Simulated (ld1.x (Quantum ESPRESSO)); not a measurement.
# A PAW potential for iron, from input to tests

Do these settings give a usable potential? It is generated, then checked for transferability, scattering, ghosts and hardness.

The numbers are computed with ld1.x (Quantum ESPRESSO) 7.5 (LDA (PW92), scalar-relativistic, spin-unpolarised reference atom).

## 1. Starting point

The settings as typed:

- element: iron (Fe, Z = 26)
- type: PAW
- frozen core: [Ne] 3s2
- valence charge: 14
- reference configuration: 3p6 3d6 4s2 4p0
- partial waves: 4s (bound): rcut 2.10, rcutus 2.30 bohr; 4s channel at 0.05 Ry: rcut 2.10, rcutus 2.30 bohr; 3p (bound): rcut 1.20, rcutus 1.30 bohr; 4p (bound, empty): rcut 1.20, rcutus 1.30 bohr; 3d (bound): rcut 0.95, rcutus 1.10 bohr; 3d channel at 0.15 Ry: rcut 0.95, rcutus 1.10 bohr
- local potential: all-electron potential smoothed inside 0.95 bohr (lloc = -2)
- core correction: Bessel-smoothed model core, default radius (core density twice the valence density)
- augmentation charge: PSQ, inside the norm-conserving radii

The nodes and maxima of the atom's own shells, from an earlier all-electron run, set the scale for the radii.

All-electron outer shells of the reference configuration (LDA (PW92), scalar-relativistic, ld1.x):

```tsv
shell	level (eV)	outermost node (bohr)	outermost maximum (bohr)
2p	-697.99	–	0.18
3s	-93.51	0.33	0.70
3p	-59.93	0.30	0.72
3d	-7.75	–	0.71
4s	-5.48	1.01	2.38
4p	-1.43	1.10	3.29
```

## 2. Generation

The input, Fe.in:

```
 &input
   title='Fe', zed=26., rel=1, dft='PW', iswitch=3,
   config='[Ar] 3d6 4s2 4p0',
   nld=3, rlderiv=2.50, eminld=-6.0, emaxld=5.0, deld=0.02
 /
 &inputp
   pseudotype=3, lpaw=.true., tm=.true., lloc=-2, rcloc=0.95,
   nlcc=.true., new_core_ps=.true.,
   which_augfun='PSQ', rmatch_augfun_nc=.true.,
   file_pseudopw='Fe.UPF', file_wfcaegen='ae.wfc', file_wfcncgen='nc.wfc', file_beta='beta', file_chi='chi', file_wfcusgen='us.wfc'
 /
6
4S  1  0   2.00   0.00  2.10  2.30  0.0
4S  1  0   0.00   0.05  2.10  2.30  0.0
3P  2  1   6.00   0.00  1.20  1.30  0.0
4P  3  1   0.00   0.00  1.20  1.30  0.0
3D  3  2   6.00   0.00  0.95  1.10  0.0
3D  3  2   0.00   0.15  0.95  1.10  0.0
 &test
   configts(1)='3p6 3d6 4s2 4p0'
 /
```

Command:

```console
ld1.x < Fe.in > Fe.out
```

The output, Fe.out (without the banner and most projector matrices):

```text
     Program LD1 v.7.5
     --------------------------- All-electron run ----------------------------

     Fe
     scalar relativistic calculation

     atomic number is 26.00
     dft =PW   lsd =0 sic =0 latt =0  beta=0.20 tr2=1.0E-14
     Exchange-correlation= PW
                           (   1   4   0   0   0   0   0)
     mesh =1191 r(mesh) = 101.18024 a.u. xmin = -7.00 dx = 0.01250
     1 Ry =  13.60569312 eV, c = 137.03599908

     n l     nl                  e(Ry)          e(Ha)          e(eV)
     1 0     1S 1( 2.00)      -513.2605      -256.6303     -6983.2652
     2 0     2S 1( 2.00)       -60.1138       -30.0569      -817.8904
     2 1     2P 1( 6.00)       -51.3013       -25.6506      -697.9892
     3 0     3S 1( 2.00)        -6.8732        -3.4366       -93.5146
     3 1     3P 1( 6.00)        -4.4048        -2.2024       -59.9300
     3 2     3D 1( 6.00)        -0.5698        -0.2849        -7.7526
     4 0     4S 1( 2.00)        -0.4029        -0.2015        -5.4821
     4 1     4P 1( 0.00)        -0.1052        -0.0526        -1.4310

     final scf error:  5.1E-15 reached in  33 iterations

     Etot =   -2540.377840 Ry,   -1270.188920 Ha,  -34563.601314 eV

     Ekin =    2569.555480 Ry,    1284.777740 Ha,   34960.583322 eV
     Encl =   -6079.346568 Ry,   -3039.673284 Ha,  -82713.723791 eV
     Eh   =    1075.891391 Ry,     537.945695 Ha,   14638.248093 eV
     Exc  =    -106.478143 Ry,     -53.239072 Ha,   -1448.708939 eV

     normalization and overlap integrals

     s(1S/1S) =  1.000000  <r> =   0.0586  <r2> =    0.0046  r(max) =   0.0385
     s(2S/2S) =  1.000000  <r> =   0.2676  <r2> =    0.0845  r(max) =   0.2241
     s(2P/2P) =  1.000000  <r> =   0.2358  <r2> =    0.0684  r(max) =   0.1790
     s(3S/3S) =  1.000000  <r> =   0.8122  <r2> =    0.7625  r(max) =   0.6990
     s(3P/3P) =  1.000000  <r> =   0.8587  <r2> =    0.8715  r(max) =   0.7167
     s(3D/3D) =  1.000000  <r> =   1.1405  <r2> =    1.7623  r(max) =   0.7078
     s(4S/4S) =  1.000000  <r> =   2.9638  <r2> =   10.2297  r(max) =   2.3795
     s(4P/4P) =  1.000000  <r> =   4.3300  <r2> =   22.5228  r(max) =   3.2933

     ------------------------ End of All-electron run ------------------------

     --------------------- Generating PAW atomic setup --------------------

      Generating local potential from pseudized AE potential:
      Matching radius rcloc =   0.9500
      Enforcing V''(0)=0 (lloc=-2)

      Local pseudo, rcloc= 0.944 Estimated cut-off energy=    35.18 Ry

      Computing core charge for nlcc:

       r > 0.40 : true rho core
      Core charge pseudized with two Bessel functions
      Integrated core pseudo-charge :   8.75
      Wfc-us  4S rcutus= 2.321  Estimated cut-off energy=     8.17 Ry
      Wfc-us  4S rcutus= 2.321  Estimated cut-off energy=     8.87 Ry
      Wfc-us  3P rcutus= 1.306  Estimated cut-off energy=    48.75 Ry
      Wfc-us  4P rcutus= 1.306  Estimated cut-off energy=    88.51 Ry
      Wfc-us  3D rcutus= 1.096  Estimated cut-off energy=    94.71 Ry
      Wfc-us  3D rcutus= 1.096  Estimated cut-off energy=    97.78 Ry

     Required augmentation: PSQ   radius:    2.300000

     Q pseudized with Bessel functions
     Expected ecutrho=     536.7975 due to l1=  2   l2=  2

     Estimated PAW energy = -259.956346 Ryd

     The PAW screened D coefficients
     0.92750     0.89301     0.00000     0.00000     0.00000     0.00000
     0.89301     0.86054     0.00000     0.00000     0.00000     0.00000
     0.00000     0.00000    -1.33278     0.04158     0.00000     0.00000
     0.00000     0.00000     0.04158    -0.04572     0.00000     0.00000
     0.00000     0.00000     0.00000     0.00000    -2.03657    -1.34840
     0.00000     0.00000     0.00000     0.00000    -1.34840    -0.88922

     The PAW descreened D coefficients (US)
     0.54648     0.45273     0.00000     0.00000     0.00000     0.00000
     0.45273     0.37230     0.00000     0.00000     0.00000     0.00000
     0.00000     0.00000     1.94646    -0.20089     0.00000     0.00000
     0.00000     0.00000    -0.20089    -0.34203     0.00000     0.00000
     0.00000     0.00000     0.00000     0.00000     1.56625     1.26290
     0.00000     0.00000     0.00000     0.00000     1.26290     2.01077

     ------------------- End of pseudopotential generation -------------------

     [... the all-electron block is printed once more ...]


     Computing logarithmic derivative in   2.48600
     Computing logarithmic derivative in   2.48600
     Computing the partial wave expansion
     R is outside the sphere for l=    0 j= 0.00
     R is outside the sphere for l=    0 j= 0.00
     R is outside the sphere for l=    1 j= 0.00
     R is outside the sphere for l=    1 j= 0.00
     R is outside the sphere for l=    2 j= 0.00
     R is outside the sphere for l=    2 j= 0.00

     ---------------------- Testing the pseudopotential ----------------------

     Fe
     scalar relativistic calculation

     atomic number is 26.00   valence charge is 14.00
     dft = SLA  PW   NOGX NOGC   lsd =0 sic =0 latt =0  beta=0.20 tr2=1.0E-14
     mesh =1191 r(mesh) = 101.18024 xmin = -7.00 dx = 0.01250

     n l     nl             e AE (Ry)        e PS (Ry)    De AE-PS (Ry)
     2 1     3P   1( 6.00)       -4.40477       -4.40478        0.00001
     3 2     3D   1( 6.00)       -0.56980       -0.56981        0.00001
     1 0     4S   1( 2.00)       -0.40293       -0.40293        0.00000
     3 1     4P   1( 0.00)       -0.10518       -0.10517       -0.00000

     eps = 6.8E-16  iter =  4

     Etot =   -2540.377840 Ry,   -1270.188920 Ha,  -34563.601314 eV
     Etotps =  -259.956374 Ry,    -129.978187 Ha,   -3536.886655 eV

     Ekin =     228.325812 Ry,     114.162906 Ha,    3106.530929 eV
     Encl =    -536.370332 Ry,    -268.185166 Ha,   -7297.690141 eV
     Ehrt =     154.566281 Ry,      77.283140 Ha,    2102.981381 eV
     Ecxc =    -106.478135 Ry,     -53.239067 Ha,   -1448.708824 eV
     (Ecc =     -35.005438 Ry,     -17.502719 Ha,    -476.273244 eV)

     ---------------------- End of pseudopotential test ----------------------
```

Wall time 2.5 s (1 thread of Neoverse-V1, shared host). This counts the later configuration tests of the new file too.

Partial waves on a coarse radial grid (AE all-electron, PS pseudo):

| r (bohr) | 4p AE | 4p PS |
| --- | --- | --- |
| 0.115 | 0.1019 | -0.0257 |
| 0.230 | 0.0587 | -0.0921 |
| 0.345 | -0.0531 | -0.1725 |
| 0.460 | -0.1398 | -0.2358 |
| 0.575 | -0.1778 | -0.2598 |
| 0.690 | -0.1737 | -0.2391 |
| 0.805 | -0.1410 | -0.1840 |
| 0.920 | -0.0918 | -0.1127 |
| 1.035 | -0.0346 | -0.0409 |
| 1.150 | 0.0248 | 0.0241 |
| 1.265 | 0.0832 | 0.0832 |
| 1.380 | 0.1386 | 0.1386 |
| 1.495 | 0.1899 | 0.1899 |
| 1.610 | 0.2366 | 0.2366 |
| 1.725 | 0.2786 | 0.2786 |
| 1.840 | 0.3160 | 0.3160 |
| 1.955 | 0.3491 | 0.3491 |
| 2.070 | 0.3779 | 0.3779 |
| 2.185 | 0.4029 | 0.4029 |
| 2.300 | 0.4244 | 0.4244 |
| 2.415 | 0.4425 | 0.4425 |
| 2.530 | 0.4576 | 0.4576 |
| 2.645 | 0.4699 | 0.4699 |
| 2.760 | 0.4797 | 0.4797 |
| 2.875 | 0.4872 | 0.4872 |
| 2.990 | 0.4925 | 0.4925 |

[end of part 1 of 2]
